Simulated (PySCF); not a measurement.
# C₃H₅ClGeO: core binding energies at several levels of theory, part 2 of 4

PySCF 2.14.0. Atoms count from 0. The steps go on from the part before.

### 5 Core-electron binding energies: PBE0, X2C

Job settings and geometry (Å):

```
{"job": {"kind": "xps", "xc": "PBE0"}, "charge": 0, "multiplicity": 1}
O     -2.864303     0.584042    -0.737488
C     -2.061666    -0.250762    -0.690218
C     -1.118079    -1.175172    -0.638674
C     -0.238620    -1.337994     0.549103
Cl    -0.699582    -2.792752     1.548468
Ge     1.657852    -1.564342     0.039007
H     -1.058136    -1.864395    -1.486039
H     -0.330535    -0.477520     1.226070
H      1.729443    -2.752850    -0.933143
H      2.135629    -0.278547    -0.663246
H      2.500338    -1.836260     1.293681
```

With the program's defaults for keys left out, this is: delta-SCF UKS PBE0, pcX-2 on the ionised atom, pcseg-1 elsewhere, spin-free X2C.

Output:

```text
ground state, core basis on atom 0 (O), 157 functions
  cycle   1  E = -2747.30891410  |g| = 6.78e-01
  cycle   2  E = -2747.00192717  |g| = 1.46e+00
  cycle   3  E = -2747.39265984  |g| = 1.93e-01
  cycle   4  E = -2747.40145168  |g| = 6.18e-02
  cycle   5  E = -2747.40231783  |g| = 1.78e-02
  cycle   6  E = -2747.40239253  |g| = 5.77e-03
  cycle   7  E = -2747.40240061  |g| = 1.54e-03
  cycle   8  E = -2747.40240058  |g| = 2.85e-04
  E(ground) = -2747.40552032 Eh
hole in O 1s of atom 0
  cycle   1  E = -2726.74257119  |g| = 2.23e+00
  cycle   2  E = -2724.92863585  |g| = 2.47e+00
  cycle   3  E = -2726.89412875  |g| = 9.74e-01
  cycle   4  E = -2727.45906254  |g| = 4.74e-01
  cycle   5  E = -2727.57103022  |g| = 1.49e-01
  cycle   6  E = -2727.57888324  |g| = 8.60e-02
  cycle   7  E = -2727.58318191  |g| = 1.12e-02
  cycle   8  E = -2727.58326644  |g| = 5.05e-03
  cycle   9  E = -2727.58328459  |g| = 1.49e-03
  cycle  10  E = -2727.58328790  |g| = 4.42e-04
  E(ion) = -2727.58642731 Eh   <S^2> = 0.7612   hole on atom = 1.000   binding energy = 539.305 eV
ground state, core basis on atom 1 (C), 157 functions
  cycle   1  E = -2747.38014439  |g| = 9.30e-02
  cycle   2  E = -2747.37680132  |g| = 1.52e-01
  cycle   3  E = -2747.38095622  |g| = 2.63e-02
  cycle   4  E = -2747.38105826  |g| = 1.24e-02
  cycle   5  E = -2747.38110104  |g| = 5.55e-04
  cycle   6  E = -2747.38109995  |g| = 1.95e-04
  E(ground) = -2747.38443645 Eh
hole in C 1s of atom 1
  cycle   1  E = -2736.01915729  |g| = 1.51e+00
  cycle   2  E = -2732.88157895  |g| = 2.57e+00
  cycle   3  E = -2735.89267693  |g| = 1.05e+00
  cycle   4  E = -2736.34920875  |g| = 7.37e-01
  cycle   5  E = -2736.54187166  |g| = 2.57e-01
  cycle   6  E = -2736.57415017  |g| = 9.12e-02
  cycle   7  E = -2736.57835227  |g| = 3.29e-02
  cycle   8  E = -2736.57899356  |g| = 1.18e-02
  cycle   9  E = -2736.57915674  |g| = 6.60e-03
  cycle  10  E = -2736.57926179  |g| = 3.38e-03
  cycle  11  E = -2736.57929628  |g| = 2.12e-03
  cycle  12  E = -2736.57931519  |g| = 8.21e-04
  cycle  13  E = -2736.57931873  |g| = 2.89e-04
  E(ion) = -2736.58265449 Eh   <S^2> = 0.8137   hole on atom = 1.000   binding energy = 293.931 eV
ground state, core basis on atom 2 (C), 157 functions
  cycle   1  E = -2747.37648919  |g| = 6.09e-02
  cycle   2  E = -2747.37628888  |g| = 3.58e-02
  cycle   3  E = -2747.37626817  |g| = 3.72e-02
  cycle   4  E = -2747.37659255  |g| = 9.03e-03
  cycle   5  E = -2747.37660766  |g| = 7.01e-04
  cycle   6  E = -2747.37660580  |g| = 2.30e-04
  E(ground) = -2747.37998971 Eh
hole in C 1s of atom 2
  cycle   1  E = -2736.11972936  |g| = 1.53e+00
  cycle   2  E = -2735.36234563  |g| = 1.89e+00
  cycle   3  E = -2736.50742645  |g| = 6.67e-01
  cycle   4  E = -2736.62666337  |g| = 4.04e-01
  cycle   5  E = -2736.68535691  |g| = 7.72e-02
  cycle   6  E = -2736.68766979  |g| = 2.52e-02
  cycle   7  E = -2736.68797096  |g| = 7.00e-03
  cycle   8  E = -2736.68800073  |g| = 1.82e-03
  cycle   9  E = -2736.68800351  |g| = 8.71e-04
  cycle  10  E = -2736.68800395  |g| = 3.93e-04
  E(ion) = -2736.69139400 Eh   <S^2> = 0.7655   hole on atom = 1.000   binding energy = 290.852 eV
ground state, core basis on atom 3 (C), 157 functions
  cycle   1  E = -2747.37663287  |g| = 6.12e-02
  cycle   2  E = -2747.37653995  |g| = 3.02e-02
  cycle   3  E = -2747.37660794  |g| = 2.52e-02
  cycle   4  E = -2747.37676011  |g| = 4.60e-03
  cycle   5  E = -2747.37676773  |g| = 1.14e-03
  cycle   6  E = -2747.37676789  |g| = 2.28e-04
  E(ground) = -2747.37997638 Eh
hole in C 1s of atom 3
  cycle   1  E = -2736.06439924  |g| = 1.53e+00
  cycle   2  E = -2734.99891234  |g| = 2.07e+00
  cycle   3  E = -2736.56216397  |g| = 4.42e-01
  cycle   4  E = -2736.58774288  |g| = 3.94e-01
  cycle   5  E = -2736.64615784  |g| = 1.01e-01
  cycle   6  E = -2736.65042695  |g| = 1.71e-02
  cycle   7  E = -2736.65056875  |g| = 6.99e-03
  cycle   8  E = -2736.65060032  |g| = 2.08e-03
  cycle   9  E = -2736.65060841  |g| = 8.89e-04
  cycle  10  E = -2736.65060912  |g| = 3.43e-04
  E(ion) = -2736.65374335 Eh   <S^2> = 0.7699   hole on atom = 1.000   binding energy = 291.876 eV
ground state, core basis on atom 4 (Cl), 168 functions
  cycle   1  E = -2747.55906731  |g| = 3.25e-01
  cycle   2  E = -2747.55908081  |g| = 4.49e-02
  cycle   3  E = -2747.55883044  |g| = 4.81e-02
  cycle   4  E = -2747.55932066  |g| = 1.29e-02
  cycle   5  E = -2747.55935616  |g| = 4.56e-03
  cycle   6  E = -2747.55936028  |g| = 8.46e-04
  cycle   7  E = -2747.55936011  |g| = 1.35e-04
  E(ground) = -2747.56252962 Eh
hole in Cl 1s of atom 4
  cycle   1  E = -2642.47684031  |g| = 5.51e+00
  cycle   2  E = -2642.74810507  |g| = 2.17e+00
  cycle   3  E = -2642.96977460  |g| = 1.20e+00
  cycle   4  E = -2643.63667315  |g| = 4.37e-01
  cycle   5  E = -2643.69614182  |g| = 3.21e-01
  cycle   6  E = -2643.73559905  |g| = 9.96e-02
  cycle   7  E = -2643.73985987  |g| = 3.17e-02
  cycle   8  E = -2643.74028110  |g| = 8.08e-03
  cycle   9  E = -2643.74031234  |g| = 1.89e-03
  cycle  10  E = -2643.74031726  |g| = 4.92e-04
  E(ion) = -2643.74353277 Eh   <S^2> = 0.7516   hole on atom = 1.000   binding energy = 2825.059 eV
hole in Cl 2p of atom 4
  cycle   1  E = -2739.52712677  |g| = 1.66e+00
  cycle   2  E = -2739.33811203  |g| = 1.35e+00
  cycle   3  E = -2739.85944146  |g| = 5.10e-01
  cycle   4  E = -2739.98897631  |g| = 1.85e-01
  cycle   5  E = -2739.99621146  |g| = 1.37e-01
  cycle   6  E = -2740.00395366  |g| = 3.65e-02
  cycle   7  E = -2740.00450035  |g| = 7.06e-03
  cycle   8  E = -2740.00452577  |g| = 2.02e-03
  cycle   9  E = -2740.00452422  |g| = 8.34e-04
  cycle  10  E = -2740.00452497  |g| = 2.40e-04
  E(ion) = -2740.00772473 Eh   <S^2> = 0.7547   hole on atom = 1.001   binding energy = 205.577 eV
  2p3/2 = 204.872 eV   2p1/2 = 206.525 eV
```

Wall time 72 s (1 thread of Arm Neoverse V1, shared host); peak memory 0.83 GiB.

Binding energies by hole, beside the orbital energy of the ground state; the difference holds orbital relaxation and, for a density functional, its self-interaction error:

```csv
hole,stands for,environment,ΔSCF (eV; 2p as the shell's mean),−ε (eV),⟨S²⟩
O1s on O0,O0,carbonyl oxygen,539.30,525.4,0.761
C1s on C1,C1,central carbon of a ketene,293.93,282.2,0.814
C1s on C2,C2,terminal carbon of a ketene,290.85,279.3,0.765
C1s on C3,C3,allylic sp3 CH bonded to Cl and Ge,291.88,280.9,0.770
Cl1s on Cl4,Cl4,chlorine bonded to C,2825.06,2777.0,0.752
Cl2p on Cl4,Cl4,chlorine bonded to C,205.42,197.3,0.755
```

With the spin-orbit splitting: Cl4 2p3/2 204.87, 2p1/2 206.52 eV. The table gives each 2p level as the mean over the whole 2p shell (two parts 2p3/2, one part 2p1/2), which differs a little from the single hole in the log.

### 6 X-ray photoelectron lines: PBE, X2C

The job, as its differences from that of step 5:

```diff
@@ -1,2 +1,2 @@
-{"job": {"kind": "xps", "xc": "PBE0"}, "charge": 0, "multiplicity": 1}
+{"job": {"kind": "xps", "xc": "PBE"}, "charge": 0, "multiplicity": 1}
 O     -2.864303     0.584042    -0.737488
```

Level: delta-SCF UKS PBE, pcX-2 on the ionised atom, pcseg-1 elsewhere, spin-free X2C.

Output:

```text
ground state, core basis on atom 0 (O), 157 functions
  cycle   1  E = -2747.21778605  |g| = 7.41e-01
  cycle   2  E = -2746.54971413  |g| = 1.99e+00
  cycle   3  E = -2747.27693583  |g| = 4.21e-01
  cycle   4  E = -2747.31848947  |g| = 1.49e-01
  cycle   5  E = -2747.32362985  |g| = 4.82e-02
  cycle   6  E = -2747.32420320  |g| = 1.59e-02
  cycle   7  E = -2747.32425990  |g| = 5.45e-03
  cycle   8  E = -2747.32427069  |g| = 8.59e-04
  cycle   9  E = -2747.32427148  |g| = 2.61e-04
  E(ground) = -2747.32856537 Eh
hole in O 1s of atom 0
  cycle   1  E = -2726.67666585  |g| = 2.25e+00
  cycle   2  E = -2719.86073615  |g| = 3.67e+00
  cycle   3  E = -2724.96212805  |g| = 1.75e+00
  cycle   4  E = -2726.20614006  |g| = 1.30e+00
  cycle   5  E = -2727.47281478  |g| = 2.34e-01
  cycle   6  E = -2727.49799853  |g| = 1.85e-01
  cycle   7  E = -2727.51486435  |g| = 9.47e-02
  cycle   8  E = -2727.51881119  |g| = 3.50e-02
  cycle   9  E = -2727.51952311  |g| = 1.08e-02
  cycle  10  E = -2727.51957208  |g| = 3.79e-03
  cycle  11  E = -2727.51957916  |g| = 9.09e-04
  cycle  12  E = -2727.51957885  |g| = 2.47e-04
  E(ion) = -2727.52390142 Eh   <S^2> = 0.7608   hole on atom = 1.000   binding energy = 538.912 eV
ground state, core basis on atom 1 (C), 157 functions
  cycle   1  E = -2747.30148490  |g| = 1.10e-01
  cycle   2  E = -2747.29126615  |g| = 2.44e-01
  cycle   3  E = -2747.30217049  |g| = 5.11e-02
  cycle   4  E = -2747.30238546  |g| = 3.59e-02
  cycle   5  E = -2747.30274511  |g| = 1.77e-03
  cycle   6  E = -2747.30274301  |g| = 8.07e-04
  cycle   7  E = -2747.30274105  |g| = 2.27e-04
  E(ground) = -2747.30731758 Eh
hole in C 1s of atom 1
  cycle   1  E = -2735.96608907  |g| = 1.52e+00
  cycle   2  E = -2729.56640883  |g| = 3.49e+00
  cycle   3  E = -2734.91708716  |g| = 1.61e+00
  cycle   4  E = -2734.86476579  |g| = 1.52e+00
  cycle   5  E = -2736.33352075  |g| = 5.82e-01
  cycle   6  E = -2736.46342379  |g| = 3.46e-01
  cycle   7  E = -2736.49307856  |g| = 2.32e-01
  cycle   8  E = -2736.52855803  |g| = 7.12e-02
  cycle   9  E = -2736.53224861  |g| = 2.16e-02
  cycle  10  E = -2736.53232105  |g| = 1.68e-02
  cycle  11  E = -2736.53245597  |g| = 8.96e-03
  cycle  12  E = -2736.53250490  |g| = 4.38e-03
  cycle  13  E = -2736.53251839  |g| = 1.52e-03
  cycle  14  E = -2736.53251903  |g| = 3.57e-04
  E(ion) = -2736.53709860 Eh   <S^2> = 0.8393   hole on atom = 1.000   binding energy = 293.073 eV
ground state, core basis on atom 2 (C), 157 functions
  cycle   1  E = -2747.29842074  |g| = 7.47e-02
  cycle   2  E = -2747.29778120  |g| = 5.48e-02
  cycle   3  E = -2747.29703879  |g| = 7.75e-02
  cycle   4  E = -2747.29843808  |g| = 2.35e-02
  cycle   5  E = -2747.29854329  |g| = 2.18e-03
  cycle   6  E = -2747.29854627  |g| = 5.96e-04
  cycle   7  E = -2747.29854523  |g| = 1.54e-04
  E(ground) = -2747.30316135 Eh
hole in C 1s of atom 2
  cycle   1  E = -2736.05632525  |g| = 1.54e+00
  cycle   2  E = -2734.18873938  |g| = 2.53e+00
  cycle   3  E = -2736.24721581  |g| = 9.39e-01
  cycle   4  E = -2736.41614664  |g| = 7.39e-01
  cycle   5  E = -2736.60878363  |g| = 1.79e-01
  cycle   6  E = -2736.62216499  |g| = 9.06e-02
  cycle   7  E = -2736.62590942  |g| = 2.40e-02
  cycle   8  E = -2736.62618191  |g| = 7.63e-03
  cycle   9  E = -2736.62620791  |g| = 2.83e-03
  cycle  10  E = -2736.62621027  |g| = 5.82e-04
  cycle  11  E = -2736.62621110  |g| = 1.81e-04
  E(ion) = -2736.63083360 Eh   <S^2> = 0.7621   hole on atom = 1.000   binding energy = 290.409 eV
ground state, core basis on atom 3 (C), 157 functions
  cycle   1  E = -2747.29803481  |g| = 7.53e-02
  cycle   2  E = -2747.29754177  |g| = 5.09e-02
  cycle   3  E = -2747.29739575  |g| = 5.67e-02
  cycle   4  E = -2747.29809183  |g| = 2.16e-02
  cycle   5  E = -2747.29819876  |g| = 3.32e-03
  cycle   6  E = -2747.29820228  |g| = 6.39e-04
  cycle   7  E = -2747.29820249  |g| = 1.58e-04
  E(ground) = -2747.30260717 Eh
hole in C 1s of atom 3
  cycle   1  E = -2736.00328734  |g| = 1.54e+00
  cycle   2  E = -2733.28422077  |g| = 2.76e+00
  cycle   3  E = -2734.68324653  |g| = 1.56e+00
  cycle   4  E = -2736.21735071  |g| = 6.80e-01
  cycle   5  E = -2736.54829605  |g| = 2.58e-01
  cycle   6  E = -2736.54665634  |g| = 3.06e-01
  cycle   7  E = -2736.58808813  |g| = 7.57e-02
  cycle   8  E = -2736.59018250  |g| = 3.89e-02
  cycle   9  E = -2736.59088602  |g| = 1.10e-02
  cycle  10  E = -2736.59095306  |g| = 2.29e-03
  cycle  11  E = -2736.59095350  |g| = 4.80e-04
  E(ion) = -2736.59526731 Eh   <S^2> = 0.7651   hole on atom = 1.000   binding energy = 291.362 eV
ground state, core basis on atom 4 (Cl), 168 functions
  cycle   1  E = -2747.48314657  |g| = 4.15e-01
  cycle   2  E = -2747.48294498  |g| = 6.65e-02
  cycle   3  E = -2747.48160487  |g| = 9.14e-02
  cycle   4  E = -2747.48334363  |g| = 2.87e-02
  cycle   5  E = -2747.48350677  |g| = 1.39e-02
  cycle   6  E = -2747.48354967  |g| = 2.96e-03
  cycle   7  E = -2747.48355204  |g| = 6.98e-04
  cycle   8  E = -2747.48355122  |g| = 1.32e-04
  E(ground) = -2747.48792370 Eh
hole in Cl 1s of atom 4
  cycle   1  E = -2642.44718886  |g| = 5.56e+00
  cycle   2  E = -2641.95740684  |g| = 2.63e+00
  cycle   3  E = -2634.17706912  |g| = 3.02e+00
  cycle   4  E = -2643.49777994  |g| = 5.66e-01
  cycle   5  E = -2643.54978462  |g| = 6.31e-01
  cycle   6  E = -2643.66141771  |g| = 3.82e-01
  cycle   7  E = -2643.71484831  |g| = 1.07e-01
  cycle   8  E = -2643.72012371  |g| = 3.30e-02
  cycle   9  E = -2643.72071003  |g| = 1.06e-02
  cycle  10  E = -2643.72074830  |g| = 7.09e-03
  cycle  11  E = -2643.72077293  |g| = 1.32e-03
  cycle  12  E = -2643.72077300  |g| = 2.25e-04
  E(ion) = -2643.72521087 Eh   <S^2> = 0.7512   hole on atom = 1.000   binding energy = 2823.527 eV
hole in Cl 2p of atom 4
  cycle   1  E = -2739.46431165  |g| = 1.67e+00
  cycle   2  E = -2738.56499274  |g| = 1.76e+00
  cycle   3  E = -2739.24610781  |g| = 1.09e+00
  cycle   4  E = -2739.88851137  |g| = 3.38e-01
  cycle   5  E = -2739.88437079  |g| = 3.65e-01
  cycle   6  E = -2739.93880983  |g| = 1.31e-01
  cycle   7  E = -2739.94565900  |g| = 3.15e-02
  cycle   8  E = -2739.94618278  |g| = 6.29e-03
  cycle   9  E = -2739.94620007  |g| = 1.78e-03
  cycle  10  E = -2739.94620417  |g| = 5.91e-04
  cycle  11  E = -2739.94620339  |g| = 1.72e-04
  E(ion) = -2739.95061659 Eh   <S^2> = 0.7528   hole on atom = 1.001   binding energy = 205.101 eV
  2p3/2 = 204.352 eV   2p1/2 = 206.023 eV
```

It took 31 s on 1 thread of Arm Neoverse V1, shared host; peak memory 0.62 GiB.

The holes in one table. −ε is the ground-state orbital energy:

```csv
hole,stands for,environment,ΔSCF (eV; 2p as the shell's mean),−ε (eV),⟨S²⟩
O1s on O0,O0,carbonyl oxygen,538.91,512.8,0.761
C1s on C1,C1,central carbon of a ketene,293.07,272.6,0.839
C1s on C2,C2,terminal carbon of a ketene,290.41,270.0,0.762
C1s on C3,C3,allylic sp3 CH bonded to Cl and Ge,291.36,271.5,0.765
Cl1s on Cl4,Cl4,chlorine bonded to C,2823.53,2748.3,0.751
Cl2p on Cl4,Cl4,chlorine bonded to C,204.91,190.0,0.753
```

With the spin-orbit splitting: Cl4 2p3/2 204.35, 2p1/2 206.02 eV. The table gives each 2p level as the mean over the whole 2p shell (two parts 2p3/2, one part 2p1/2), which differs a little from the single hole in the log.

### 7 Core holes by ΔSCF: HF, X2C

The job, as its differences from that of step 6:

```diff
@@ -1,2 +1,2 @@
-{"job": {"kind": "xps", "xc": "PBE"}, "charge": 0, "multiplicity": 1}
+{"job": {"kind": "xps", "xc": "HF"}, "charge": 0, "multiplicity": 1}
 O     -2.864303     0.584042    -0.737488
```

With the program's defaults for keys left out, this is: delta-SCF UKS HF, pcX-2 on the ionised atom, pcseg-1 elsewhere, spin-free X2C.

Output:

```text
ground state, core basis on atom 0 (O), 157 functions
  cycle   1  E = -2744.30129673  |g| = 7.57e-01
  cycle   2  E = -2744.38674542  |g| = 6.10e-01
  cycle   3  E = -2744.46007971  |g| = 9.52e-02
  cycle   4  E = -2744.46290573  |g| = 3.27e-02
  cycle   5  E = -2744.46341935  |g| = 9.45e-03
  cycle   6  E = -2744.46349323  |g| = 4.74e-03
  cycle   7  E = -2744.46351416  |g| = 1.86e-03
  cycle   8  E = -2744.46351794  |g| = 8.01e-04
  cycle   9  E = -2744.46351842  |g| = 2.35e-04
  E(ground) = -2744.46351842 Eh
hole in O 1s of atom 0
  cycle   1  E = -2723.80081027  |g| = 2.20e+00
  cycle   2  E = -2724.30292964  |g| = 1.22e+00
  cycle   3  E = -2724.63456788  |g| = 1.30e-01
  cycle   4  E = -2724.64156252  |g| = 4.80e-02
  cycle   5  E = -2724.64292507  |g| = 1.93e-02
  cycle   6  E = -2724.64341907  |g| = 8.64e-03
  cycle   7  E = -2724.64352355  |g| = 3.92e-03
  cycle   8  E = -2724.64356562  |g| = 2.75e-03
  cycle   9  E = -2724.64359486  |g| = 2.42e-03
  cycle  10  E = -2724.64362356  |g| = 2.30e-03
  cycle  11  E = -2724.64367493  |g| = 2.10e-03
  cycle  12  E = -2724.64379665  |g| = 1.44e-03
  cycle  13  E = -2724.64386379  |g| = 5.54e-04
  cycle  14  E = -2724.64386240  |g| = 3.10e-04
  E(ion) = -2724.64386240 Eh   <S^2> = 0.8106   hole on atom = 1.000   binding energy = 539.320 eV
ground state, core basis on atom 1 (C), 157 functions
  cycle   1  E = -2744.44162263  |g| = 5.27e-02
  cycle   2  E = -2744.44186180  |g| = 3.79e-02
  cycle   3  E = -2744.44211396  |g| = 5.02e-03
  cycle   4  E = -2744.44212027  |g| = 9.72e-04
  cycle   5  E = -2744.44212062  |g| = 4.38e-04
  E(ground) = -2744.44212062 Eh
hole in C 1s of atom 1
  cycle   1  E = -2733.03833663  |g| = 1.48e+00
  cycle   2  E = -2733.19253162  |g| = 1.05e+00
  cycle   3  E = -2733.57194032  |g| = 2.08e-01
  cycle   4  E = -2733.59523015  |g| = 5.87e-02
  cycle   5  E = -2733.59983084  |g| = 3.93e-02
  cycle   6  E = -2733.60361633  |g| = 3.30e-02
  cycle   7  E = -2733.60692362  |g| = 3.15e-02
  cycle   8  E = -2733.60886308  |g| = 3.16e-02
  cycle   9  E = -2733.60876443  |g| = 3.16e-02
  cycle  10  E = -2733.60337594  |g| = 3.02e-02
  cycle  11  E = -2733.57598736  |g| = 6.01e-02
  cycle  12  E = -2733.57877050  |g| = 5.93e-02
  cycle  13  E = -2733.60943047  |g| = 4.63e-02
  cycle  14  E = -2733.60748202  |g| = 4.28e-02
  cycle  15  E = -2733.60671579  |g| = 4.08e-02
  cycle  16  E = -2733.61377881  |g| = 4.32e-02
  cycle  17  E = -2733.61821031  |g| = 3.50e-02
  cycle  18  E = -2733.61618733  |g| = 3.22e-02
  cycle  19  E = -2733.60920802  |g| = 3.15e-02
  cycle  20  E = -2733.61899898  |g| = 3.17e-02
  cycle  21  E = -2733.62369654  |g| = 2.41e-02
  cycle  22  E = -2733.61610356  |g| = 3.25e-02
  cycle  23  E = -2733.62195650  |g| = 2.53e-02
  cycle  24  E = -2733.62199306  |g| = 3.74e-02
  cycle  25  E = -2733.62127241  |g| = 4.03e-02
  cycle  26  E = -2733.62354246  |g| = 2.90e-02
  cycle  27  E = -2733.62626642  |g| = 2.81e-03
  cycle  28  E = -2733.62629780  |g| = 3.22e-04
  cycle  29  E = -2733.62629817  |g| = 2.07e-04
  E(ion) = -2733.62629817 Eh   <S^2> = 1.5421   hole on atom = 1.000   binding energy = 294.314 eV
ground state, core basis on atom 2 (C), 157 functions
  cycle   1  E = -2744.43681104  |g| = 2.96e-02
  cycle   2  E = -2744.43691532  |g| = 9.12e-03
  cycle   3  E = -2744.43693025  |g| = 4.98e-03
  cycle   4  E = -2744.43693602  |g| = 8.64e-04
  cycle   5  E = -2744.43693620  |g| = 2.81e-04
  E(ground) = -2744.43693620 Eh
hole in C 1s of atom 2
  cycle   1  E = -2733.16644148  |g| = 1.51e+00
  cycle   2  E = -2733.46554029  |g| = 8.75e-01
  cycle   3  E = -2733.72036238  |g| = 1.88e-01
  cycle   4  E = -2733.73283852  |g| = 7.90e-02
  cycle   5  E = -2733.73550125  |g| = 2.09e-02
  cycle   6  E = -2733.73604512  |g| = 1.18e-02
  cycle   7  E = -2733.73637008  |g| = 6.29e-03
  cycle   8  E = -2733.73648390  |g| = 3.60e-03
  cycle   9  E = -2733.73652336  |g| = 1.86e-03
  cycle  10  E = -2733.73653698  |g| = 8.35e-04
  cycle  11  E = -2733.73653958  |g| = 4.50e-04
  E(ion) = -2733.73653958 Eh   <S^2> = 0.7968   hole on atom = 1.000   binding energy = 291.173 eV
ground state, core basis on atom 3 (C), 157 functions
  cycle   1  E = -2744.43862510  |g| = 3.40e-02
  cycle   2  E = -2744.43881825  |g| = 8.54e-03
  cycle   3  E = -2744.43883585  |g| = 4.23e-03
  cycle   4  E = -2744.43884054  |g| = 7.96e-04
  cycle   5  E = -2744.43884079  |g| = 3.38e-04
  E(ground) = -2744.43884079 Eh
hole in C 1s of atom 3
  cycle   1  E = -2733.10976251  |g| = 1.50e+00
  cycle   2  E = -2733.32448395  |g| = 1.01e+00
  cycle   3  E = -2733.68329428  |g| = 1.61e-01
  cycle   4  E = -2733.69536256  |g| = 4.19e-02
  cycle   5  E = -2733.69651901  |g| = 2.34e-02
  cycle   6  E = -2733.69718631  |g| = 1.52e-02
  cycle   7  E = -2733.69789537  |g| = 9.73e-03
  cycle   8  E = -2733.69832317  |g| = 5.76e-03
  cycle   9  E = -2733.69848740  |g| = 3.43e-03
  cycle  10  E = -2733.69855259  |g| = 1.84e-03
  cycle  11  E = -2733.69857210  |g| = 8.27e-04
  cycle  12  E = -2733.69857512  |g| = 5.59e-04
  cycle  13  E = -2733.69857649  |g| = 4.12e-04
  E(ion) = -2733.69857649 Eh   <S^2> = 0.8454   hole on atom = 1.000   binding energy = 292.257 eV
ground state, core basis on atom 4 (Cl), 168 functions
  cycle   1  E = -2744.61646155  |g| = 1.17e-01
  cycle   2  E = -2744.61669630  |g| = 1.38e-02
  cycle   3  E = -2744.61671746  |g| = 6.03e-03
  cycle   4  E = -2744.61672571  |g| = 1.63e-03
  cycle   5  E = -2744.61672669  |g| = 6.10e-04
  cycle   6  E = -2744.61672691  |g| = 2.55e-04
  E(ground) = -2744.61672691 Eh
hole in Cl 1s of atom 4
  cycle   1  E = -2639.41322936  |g| = 5.42e+00
  cycle   2  E = -2640.50802187  |g| = 1.17e+00
  cycle   3  E = -2640.64371383  |g| = 1.26e-01
  cycle   4  E = -2640.64791626  |g| = 2.26e-02
  cycle   5  E = -2640.64819354  |g| = 6.33e-03
  cycle   6  E = -2640.64824647  |g| = 2.45e-03
  cycle   7  E = -2640.64825643  |g| = 1.04e-03
  cycle   8  E = -2640.64825866  |g| = 5.52e-04
  cycle   9  E = -2640.64825940  |g| = 3.70e-04
  E(ion) = -2640.64825940 Eh   <S^2> = 0.7533   hole on atom = 1.000   binding energy = 2829.126 eV
hole in Cl 2p of atom 4
  cycle   1  E = -2736.59535665  |g| = 1.63e+00
  cycle   2  E = -2736.99962889  |g| = 5.86e-01
  cycle   3  E = -2737.06045931  |g| = 3.80e-02
  cycle   4  E = -2737.06161297  |g| = 1.68e-02
  cycle   5  E = -2737.06188690  |g| = 8.13e-03
  cycle   6  E = -2737.06199765  |g| = 4.43e-03
  cycle   7  E = -2737.06202569  |g| = 2.24e-03
  cycle   8  E = -2737.06203741  |g| = 1.23e-03
  cycle   9  E = -2737.06204255  |g| = 6.83e-04
  cycle  10  E = -2737.06204438  |g| = 4.10e-04
  E(ion) = -2737.06204438 Eh   <S^2> = 0.7663   hole on atom = 1.001   binding energy = 205.573 eV
  2p3/2 = 205.012 eV   2p1/2 = 206.618 eV
```

It took 63 s on 1 thread of Arm Neoverse V1, shared host; peak memory 0.83 GiB.

The holes in one table. −ε is the ground-state orbital energy:

```csv
hole,stands for,environment,ΔSCF (eV; 2p as the shell's mean),−ε (eV),⟨S²⟩
O1s on O0,O0,carbonyl oxygen,539.32,562.3,0.811
C1s on C1,C1,central carbon of a ketene,294.31 (doubtful),310.3,1.542
C1s on C2,C2,terminal carbon of a ketene,291.17,306.7,0.797
C1s on C3,C3,allylic sp3 CH bonded to Cl and Ge,292.26,308.3,0.845
Cl1s on Cl4,Cl4,chlorine bonded to C,2829.13,2862.7,0.753
Cl2p on Cl4,Cl4,chlorine bonded to C,205.55,218.2,0.766
```

Doubtful: the ion did not converge, its hole moved, or its ⟨S²⟩ is well above 0.75. Rows just under that mark are hardly safer.

With the spin-orbit splitting: Cl4 2p3/2 205.01, 2p1/2 206.62 eV. The table gives each 2p level as the mean over the whole 2p shell (two parts 2p3/2, one part 2p1/2), which differs a little from the single hole in the log.

(Part 2 of 4 ends here.)
